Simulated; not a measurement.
GdO:

```
CELL_PARAMETERS angstrom
0.00000 2.70000 2.70000
2.70000 0.00000 2.70000
2.70000 2.70000 0.00000
ATOMIC_POSITIONS crystal
Gd 0.00000 0.00000 0.00000
O 0.25000 0.25000 0.25000
```

The cell comes from a database or a generator and needn't be the stable form of this composition.

Base run:

```yaml
Program: an electronic-structure code
Functional: RPBE
Potentials_or_basis: built-in PAW
Cutoff: "420 eV (not typed: the program's choice for these potentials)"
k_mesh: 9 × 9 × 9
Occupations: fermi-dirac, width 0.05 eV
Spin: collinear spin, ferromagnetic start
Starting_moments: "[7.0, 0.0] μB"
```

Its results: band gap on the k mesh none (metal or under the smearing width); pressure 2.1 GPa; net moment 7.65 μB per cell; site moments Gd +6.85; O -0.00 μB.

Problem. The run is repeated on the same cell with these changes: functional from RPBE to PBE; k mesh from 9 × 9 × 9 to 3 × 3 × 3. What comes out?

Solution. Band gap on the k mesh none (metal or under the smearing width); pressure -2.2 GPa; net moment 7.56 μB per cell; site moments Gd +6.84; O -0.03 μB.

Several settings changed at once, so the effect can't be laid on one alone.

Caveats: some runs use coarse meshes; spin-orbit coupling is left out, which moves the levels of the heavy elements; a cell with one magnetic atom can't hold antiferromagnetic order, which such compounds often take; without U or exact exchange the f levels are misplaced, which can close gaps and shift moments and volumes; the PAW data sets come from PBE, with cores solved anew for the run's functional, which leaves a small shift of forces and pressure (some runs).

Wall-clock times with 2 atoms in the input: PBE single point, 1.5 s; RPBE band structure, 7.6 s. They ran on 2 threads of Intel Xeon at 2.7 GHz. Launch command: `dft run input.yaml --threads 2 --pin off --max-ram 5632MiB --backend cpu --events-out ev --progress --plain --runs-dir out`. This isn't a like-for-like benchmark. The hosts were shared with other jobs. The program was a development build.
